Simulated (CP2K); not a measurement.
# GaSiH5SO2 (SMILES [OH][Ga]([OH])[S][SiH3]): a chain of runs

Aim: a geometry optimisation (PM6), then molecular dynamics (PM6) of GaSiH5SO2. 

The calculation is run with CP2K 2026.2.

4 further runs of the same task are left out: 2 that didn't finish, 2 set aside as unsound or not needed.

### Step 1. Starting point

GaSiH5SO2: 10 atoms, total charge 0, spin state singlet. As SMILES, `[OH][Ga]([OH])[S][SiH3]`. The shape comes from a force field and isn't a relaxed structure. This is one conformer, not always the lowest. The run starts from this shape.

Bond lengths: O1–Ga2 1.862 Å, Ga2–O3 1.877 Å, Ga2–S4 2.334 Å, S4–Si5 2.091 Å, O1–H6 0.982 Å, O3–H7 1.019 Å, Si5–H8 1.496 Å, Si5–H9 1.448 Å, Si5–H10 1.502 Å. Some angles: O1–Ga2–O3 116.9°, O1–Ga2–S4 99.5°, O3–Ga2–S4 96.1°, Ga2–S4–Si5 110.2°, Ga2–O1–H6 110.9°, Ga2–O3–H7 109.1°, S4–Si5–H8 109.6°, S4–Si5–H9 111.6°, S4–Si5–H10 111.3°, H8–Si5–H9 107.8°.

### Step 2. A geometry optimisation at PM6 (run 1)

The input, job.inp:

```
&GLOBAL
    PROJECT_NAME job
    RUN_TYPE GEO_OPT
    PRINT_LEVEL LOW
&END GLOBAL

&FORCE_EVAL
    METHOD QUICKSTEP
    &DFT
        CHARGE 0
        MULTIPLICITY 1
        # Quickstep
        &QS
            METHOD PM6
            EPS_DEFAULT 1.0E-10
            &SE
                &COULOMB
                    CUTOFF [angstrom] 50
                    RC_RANGE [angstrom] 0
                &END COULOMB
                &EXCHANGE
                    CUTOFF [angstrom] 50
                    RC_RANGE [angstrom] 0
                &END EXCHANGE
            &END SE
        &END QS
        &POISSON
            PERIODIC NONE
            POISSON_SOLVER ANALYTIC
        &END POISSON
        &SCF
            SCF_GUESS ATOMIC
            EPS_SCF 1.0E-07
            MAX_SCF 100
            ADDED_MOS 2
            &DIAGONALIZATION
                ALGORITHM STANDARD
            &END DIAGONALIZATION
            &MIXING
                METHOD DIRECT_P_MIXING
                ALPHA 0.4
            &END MIXING
        &END SCF
        # extra output
        &PRINT
            &MOMENTS
                PERIODIC F
                REFERENCE COM
                MAX_MOMENT 1
            &END MOMENTS
            &MULLIKEN OFF
            &END MULLIKEN
            &HIRSHFELD OFF
            &END HIRSHFELD
        &END PRINT
    &END DFT
    # structure
    &SUBSYS
        &CELL
            ABC [angstrom] 12 12.6 11.3
            PERIODIC NONE
        &END CELL
        &COORD
            O      4.008350     5.590200     6.679800
            Ga     5.018850     4.472700     5.586400
            O      6.722150     3.990000     6.208800
            S      5.759750     6.034800     4.018800
            Si     6.771950     7.595000     4.975200
            H      4.587250     6.108200     7.281200
            H      7.029950     4.671300     6.901700
            H      7.991650     7.059600     5.656400
            H      7.198350     8.610000     4.034900
            H      5.906250     8.251100     6.012900
        &END COORD
    &END SUBSYS
&END FORCE_EVAL

&MOTION
    &GEO_OPT
        OPTIMIZER LBFGS
        MAX_ITER 100
        MAX_FORCE 4.5E-04
        RMS_FORCE 3.0E-04
    &END GEO_OPT
    &PRINT
        &TRAJECTORY
            &EACH
                GEO_OPT 1
            &END EACH
        &END TRAJECTORY
        &FORCES ON
            &EACH
                GEO_OPT 1
            &END EACH
        &END FORCES
        &RESTART OFF
        &END RESTART
        &RESTART_HISTORY OFF
        &END RESTART_HISTORY
    &END PRINT
&END MOTION
```

Launch:

```console
$ OMP_NUM_THREADS=1 cp2k.psmp job.inp > job.out
```

The program printed:

```text
CP2K| version string:                                       CP2K version 2026.2
 CP2K| Input file name                                                   job.inp

 GLOBAL| Basis set file name                                           BASIS_SET
 GLOBAL| Potential file name                                           POTENTIAL
 GLOBAL| Coordinate file name                                      __STD_INPUT__
 GLOBAL| Method name                                                        CP2K
 GLOBAL| Project name                                                        job
 GLOBAL| Run type                                                        GEO_OPT
 GLOBAL| FFT library                                                       FFTW3
 GLOBAL| Diagonalization library                                       ScaLAPACK
 GLOBAL| Global print level                                                  LOW
 GLOBAL| Total number of message passing processes                             1
 GLOBAL| Number of threads for this process                                    1
 GLOBAL| CPU model name                                                  UNKNOWN

 GENERATE|  Preliminary Number of Bonds generated:                             0
 GENERATE|  Achieved consistency in connectivity generation.

                                   2008 - 2015

 SEMIEMPIRICAL|                             Coulomb Integral cutoff/taper values
 SEMIEMPIRICAL| Cutoff [a.u.]                                             94.486
 SEMIEMPIRICAL| Taper  [a.u.]                                             94.486
 SEMIEMPIRICAL| Range  [a.u.]                                              0.000

 SEMIEMPIRICAL|                            Exchange Integral cutoff/taper values
 SEMIEMPIRICAL| Cutoff [a.u.]                                             94.486
 SEMIEMPIRICAL| Taper  [a.u.]                                             94.486
 SEMIEMPIRICAL| Range  [a.u.]                                              0.000

 TOTAL NUMBERS AND MAXIMUM NUMBERS

  Total number of            - Atomic kinds:                                   5
                             - Atoms:                                         10
                             - Shell sets:                                    17
                             - Shells:                                        17
                             - Primitive Cartesian functions:                102
                             - Cartesian basis functions:                     37
                             - Spherical basis functions:                     35

  Maximum angular momentum of the orbital basis functions:                     2

 SCF PARAMETERS         Density guess:                                    ATOMIC
                        --------------------------------------------------------
                        max_scf:                                             100
                        max_scf_history:                                       0
                        max_diis:                                              4
                        --------------------------------------------------------
                        eps_scf:                                        1.00E-07
                        eps_scf_history:                                0.00E+00
                        eps_diis:                                       1.00E-01
                        eps_eigval:                                     1.00E-05
                        --------------------------------------------------------
                        level_shift [a.u.]:                             0.000000
                        added MOs                                         2    0
                        --------------------------------------------------------
                        Mixing method:                           DIRECT_P_MIXING
                        --------------------------------------------------------
                        No outer SCF

 *******************************************************************************
 ***                     STARTING GEOMETRY OPTIMIZATION                      ***
 ***                                 L-BFGS                                  ***
 *******************************************************************************

 L-BFGS| RUNNING THE L-BFGS-B CODE
 L-BFGS| Machine precision = 2.220D-16

 L-BFGS| N =           30    M =            5
 L-BFGS| This problem is unconstrained.

 L-BFGS| At X0         0 variables are exactly at the bounds

 --------------------------
 OPTIMIZATION STEP:      1
 --------------------------

 Extrapolation method: initial_guess

 Number of electrons:                                                         30
 Number of occupied orbitals:                                                 15
 Number of molecular orbitals:                                                17

 Number of orbital functions:                                                 35
 Number of independent orbital functions:                                     35

 SCF WAVEFUNCTION OPTIMIZATION

[... 45 lines left out ...]
  Total energy [eV]:                                         -957.69855280428590
[... 67 lines left out ...]
 SE_DIPOLE| Moment [a.u.]          -1.16329334      -1.65802707      -0.84617344
[... 85 lines left out ...]
 OPT| Total energy [hartree]                                      -35.2151571454
[... 75 lines left out ...]
  Total energy [eV]:                                         -958.44085210183903
[... 30 lines left out ...]
 OPT| Convergence limit for maximum gradient                        0.0004500000
[... 66 lines left out ...]
 SE_DIPOLE| Derivative [a.u.]       0.00000000       0.00000000       0.00000000
[... 72 lines left out ...]
  *** SCF run converged in    23 steps ***
[... 34 lines left out ...]
 OPT| RMS step size is converged                                              NO
[... 78 lines left out ...]
 SE_DIPOLE| Moment [Debye]         -2.38177575      -3.05130362      -0.58175598
[... 47 lines left out ...]
  Step     Update method      Time    Convergence         Total energy    Change
[... 61 lines left out ...]
 OPT| Convergence limit for RMS step size                           0.0015000000
[... 82 lines left out ...]
 SE_DIPOLE| Moment [a.u.]          -0.72752991      -1.22670629      -0.35689652
[... 29 lines left out ...]
 OPT| RMS gradient is converged                                               NO
[... 75 lines left out ...]
 OPT| Maximum step size is converged                                          NO
[... 71 lines left out ...]
 SE_DIPOLE| Dipole type                                             non-periodic
[... 29 lines left out ...]
 OPT| Convergence limit for RMS gradient                            0.0003000000
[... 92 lines left out ...]
 OPT| Convergence limit for maximum step size                       0.0030000000
[... 70 lines left out ...]
  Heat of formation [kcal/mol]:                              -114.77346587099065
[... 28 lines left out ...]
 OPT| Maximum gradient is converged                                           NO
[... 77 lines left out ...]
 OPT| Total energy [hartree]                                      -35.2687004783
[... 51 lines left out ...]
 OPT| Maximum step size is converged                                          NO
[... 65 lines left out ...]
 SE_DIPOLE| Dipole type                                             non-periodic
[... 29 lines left out ...]
 OPT| Convergence limit for RMS gradient                            0.0003000000
[... 72 lines left out ...]
 OPT| Convergence limit for maximum step size                       0.0030000000
[... 63 lines left out ...]
  Heat of formation [kcal/mol]:                              -119.12692587952665
[... 28 lines left out ...]
 OPT| Maximum gradient is converged                                           NO
[... 68 lines left out ...]
 OPT| Total energy [hartree]                                      -35.2753732805
[... 70 lines left out ...]
  Total energy [eV]:                                         -959.89204382663593
[... 30 lines left out ...]
 OPT| Convergence limit for maximum gradient                        0.0004500000
[... 60 lines left out ...]
 SE_DIPOLE| Derivative [a.u.]       0.00000000       0.00000000       0.00000000
[... 72 lines left out ...]
  *** SCF run converged in    23 steps ***
[... 34 lines left out ...]
 OPT| RMS step size is converged                                              NO
[... 62 lines left out ...]
 SE_DIPOLE| Moment [Debye]         -0.57225268      -0.67490805      -1.26007724
[... 47 lines left out ...]
  Step     Update method      Time    Convergence         Total energy    Change
[... 55 lines left out ...]
 OPT| Convergence limit for RMS step size                           0.0015000000
[... 61 lines left out ...]
 SE_DIPOLE| Moment [a.u.]          -0.24217600      -0.28547115      -0.49287494
[... 29 lines left out ...]
 OPT| RMS gradient is converged                                               NO
[... 74 lines left out ...]
 OPT| Maximum step size is converged                                          NO
[... 66 lines left out ...]
 SE_DIPOLE| Dipole type                                             non-periodic
[... 29 lines left out ...]
 OPT| Convergence limit for RMS gradient                            0.0003000000
[... 70 lines left out ...]
 OPT| Convergence limit for maximum step size                       0.0030000000
[... 62 lines left out ...]
  Heat of formation [kcal/mol]:                              -119.25262517778791
[... 28 lines left out ...]
 OPT| Maximum gradient is converged                                          YES
[... 67 lines left out ...]
 OPT| Total energy [hartree]                                      -35.2755421824
 OPT| Effective energy change [hartree]                            -0.0000020205
 OPT| Decrease in energy                                                     YES
 OPT| Used time [s]                                                        0.027
 OPT|
 OPT| Maximum step size                                             0.0016016192
 OPT| Convergence limit for maximum step size                       0.0030000000
 OPT| Maximum step size is converged                                         YES
 OPT|
 OPT| RMS step size                                                 0.0006764568
 OPT| Convergence limit for RMS step size                           0.0015000000
 OPT| RMS step size is converged                                             YES
 OPT|
 OPT| Maximum gradient                                              0.0003464648
 OPT| Convergence limit for maximum gradient                        0.0004500000
 OPT| Maximum gradient is converged                                          YES
 OPT|
 OPT| RMS gradient                                                  0.0001482400
 OPT| Convergence limit for RMS gradient                            0.0003000000
 OPT| RMS gradient is converged                                              YES
 OPT| **************************************************************************
 OPT| Estimated peak process memory after this step [MiB]                    139

 *******************************************************************************
 ***                    GEOMETRY OPTIMIZATION COMPLETED                      ***
 *******************************************************************************

 write_final_structure: Optimization converged, writing XYZ file gladly:
  job-FINAL-1_43.xyz

 write_final_structure: Optimization converged, writing CIF file gladly:
  job-FINAL-1_43.cif

 write_final_structure: Done!

                    Reevaluating energy at the minimum

 Extrapolation method: ASPC

 Number of electrons:                                                         30
 Number of occupied orbitals:                                                 15
 Number of molecular orbitals:                                                17

 Number of orbital functions:                                                 35
 Number of independent orbital functions:                                     35

 SCF WAVEFUNCTION OPTIMIZATION

  Step     Update method      Time    Convergence         Total energy    Change
  ------------------------------------------------------------------------------
     1 P_Mix/Diag. 0.40E+00    0.0     0.00165997       -35.2755260597 -3.53E+01
     2 P_Mix/Diag. 0.40E+00    0.0     0.00120286       -35.2755308674 -4.81E-06
     3 DIIS/Diag.  0.10E-03    0.0     0.00134970       -35.2755344339 -3.57E-06
     4 DIIS/Diag.  0.48E-04    0.0     0.00008643       -35.2755421333 -7.70E-06
     5 DIIS/Diag.  0.79E-04    0.0     0.00005804       -35.2755420623  7.10E-08
     6 DIIS/Diag.  0.59E-04    0.0     0.00019894       -35.2755421116 -4.93E-08
     7 DIIS/Diag.  0.44E-05    0.0     0.00002440       -35.2755421819 -7.03E-08
     8 DIIS/Diag.  0.22E-05    0.0     0.00001614       -35.2755421823 -3.93E-10
     9 DIIS/Diag.  0.90E-06    0.0     0.00000639       -35.2755421824 -1.09E-10
    10 DIIS/Diag.  0.38E-06    0.0     0.00000161       -35.2755421824 -1.86E-11
    11 DIIS/Diag.  0.29E-06    0.0     0.00000073       -35.2755421824 -3.20E-12
    12 DIIS/Diag.  0.27E-06    0.0     0.00000165       -35.2755421824 -7.03E-13
    13 DIIS/Diag.  0.19E-06    0.0     0.00000146       -35.2755421824 -1.83E-12
    14 DIIS/Diag.  0.23E-06    0.0     0.00000051       -35.2755421824  8.38E-13
    15 DIIS/Diag.  0.20E-06    0.0     0.00000029       -35.2755421824 -6.04E-13
    16 DIIS/Diag.  0.18E-06    0.0     0.00000025       -35.2755421824 -3.41E-13
    17 DIIS/Diag.  0.16E-06    0.0     0.00000011       -35.2755421824 -2.63E-13
    18 DIIS/Diag.  0.16E-06    0.0     0.00000020       -35.2755421824 -4.26E-14
    19 DIIS/Diag.  0.14E-06    0.0     0.00000015       -35.2755421824 -1.42E-13
    20 DIIS/Diag.  0.13E-06    0.0     0.00000013       -35.2755421824 -1.28E-13
    21 DIIS/Diag.  0.12E-06    0.0     0.00000010       -35.2755421824 -5.68E-14
    22 DIIS/Diag.  0.11E-06    0.0     0.00000012       -35.2755421824 -6.39E-14
    23 DIIS/Diag.  0.10E-06    0.0     0.00000010       -35.2755421824 -6.39E-14
    24 DIIS/Diag.  0.92E-07    0.0     0.00000009       -35.2755421824 -7.11E-14

  *** SCF run converged in    24 steps ***

  Core-core repulsion energy [eV]:                           1729.47542985795394
  Core Hamiltonian energy [eV]:                             -1563.64100230414124
  Two-electron integral energy [eV]:                        -2251.46149325390888
  Electronic energy [eV]:                                   -2689.37174893109568

  Total energy [eV]:                                         -959.89631907314197

  Atomic reference energy [eV]:                               954.72498123192543
  Heat of formation [kcal/mol]:                              -119.25389309074700

 SE_DIPOLE| Dipole type                                             non-periodic
 SE_DIPOLE| Moment [a.u.]          -0.24433871      -0.27386223      -0.51887831
 SE_DIPOLE| Moment [Debye]         -0.62104699      -0.69608828      -1.31885699
 SE_DIPOLE| Derivative [a.u.]       0.00000000       0.00000000       0.00000000

 ENERGY| Total FORCE_EVAL ( QS ) energy [hartree]            -35.275542182389415

 MEMORY| Estimated peak process memory [MiB]                                 139

 -------------------------------------------------------------------------------
 -                                                                             -
 -                                T I M I N G                                  -
 -                                                                             -
 -------------------------------------------------------------------------------
 SUBROUTINE                       CALLS  ASD         SELF TIME        TOTAL TIME
                                MAXIMUM       AVERAGE  MAXIMUM  AVERAGE  MAXIMUM
 CP2K                                 1  1.0    0.002    0.002    1.640    1.640
 cp_geo_opt                           1  2.0    0.000    0.000    1.634    1.634
 geoopt_lbfgs                         1  3.0    0.001    0.001    1.634    1.634
 cp_eval_at                          46  5.0    0.005    0.005    1.620    1.620
 cp_opt_gopt_step                    43  4.0    0.005    0.005    1.600    1.600
 qs_forces                           45  6.0    0.003    0.003    1.583    1.583
 qs_energies                         46  7.0    0.001    0.001    1.510    1.510
 scf_env_do_scf                      46  8.0    0.001    0.001    1.418    1.418
 scf_env_do_scf_inner_loop         1155  9.0    0.034    0.034    1.417    1.417
 qs_scf_new_mos                    1155 10.0    0.006    0.006    0.957    0.957
 calculate_dm_sparse               1200 11.0    0.004    0.004    0.543    0.543
 cp_dbcsr_plus_fm_fm_t             1200 12.0    0.007    0.007    0.537    0.537
 dbcsr_multiply_generic            1200 13.0    0.025    0.025    0.402    0.402
 rebuild_ks_matrix                 1200 10.8    0.002    0.002    0.399    0.399
 build_se_fock_matrix              1200 11.8    0.007    0.007    0.397    0.397
 -------------------------------------------------------------------------------

 -------------------------------------------------------------------------------
```

Run time: 1.8 s. Hardware: 1 thread of Arm Neoverse V2, shared host.

Steps, from the record of the run:

```csv
step,energy from the first frame kept (eV),largest force (eV/Å)
1,0.0000,1.3660
3,-0.6485,1.1122
5,-1.0483,1.4650
7,-1.2015,0.5339
9,-1.3554,0.8204
11,-1.4489,0.4622
13,-1.5066,0.2144
15,-1.5383,0.4841
17,-1.5639,0.1973
19,-1.5864,0.5831
21,-1.6080,0.1889
23,-1.6201,0.3889
25,-1.6276,0.1143
27,-1.6323,0.0803
29,-1.6353,0.2189
31,-1.6377,0.1032
33,-1.6389,0.2154
35,-1.6404,0.0419
37,-1.6417,0.0913
39,-1.6425,0.0345
41,-1.6430,0.0717
43,-1.6432,0.0187
44,-1.6432,0.0187
```

After the run. Bond lengths: O1–Ga2 1.799 Å, Ga2–O3 1.799 Å, Ga2–S4 2.190 Å, S4–Si5 2.173 Å, O1–H6 0.956 Å, O3–H7 0.956 Å, Si5–H8 1.484 Å, Si5–H9 1.479 Å, Si5–H10 1.484 Å. Some angles: O1–Ga2–O3 113.8°, O1–Ga2–S4 123.0°, O3–Ga2–S4 123.1°, Ga2–S4–Si5 80.1°, Ga2–O1–H6 121.8°, Ga2–O3–H7 121.9°, S4–Si5–H8 112.4°, S4–Si5–H9 104.4°, S4–Si5–H10 112.5°, H8–Si5–H9 108.3°.

(Part 1 of 2 ends here.)
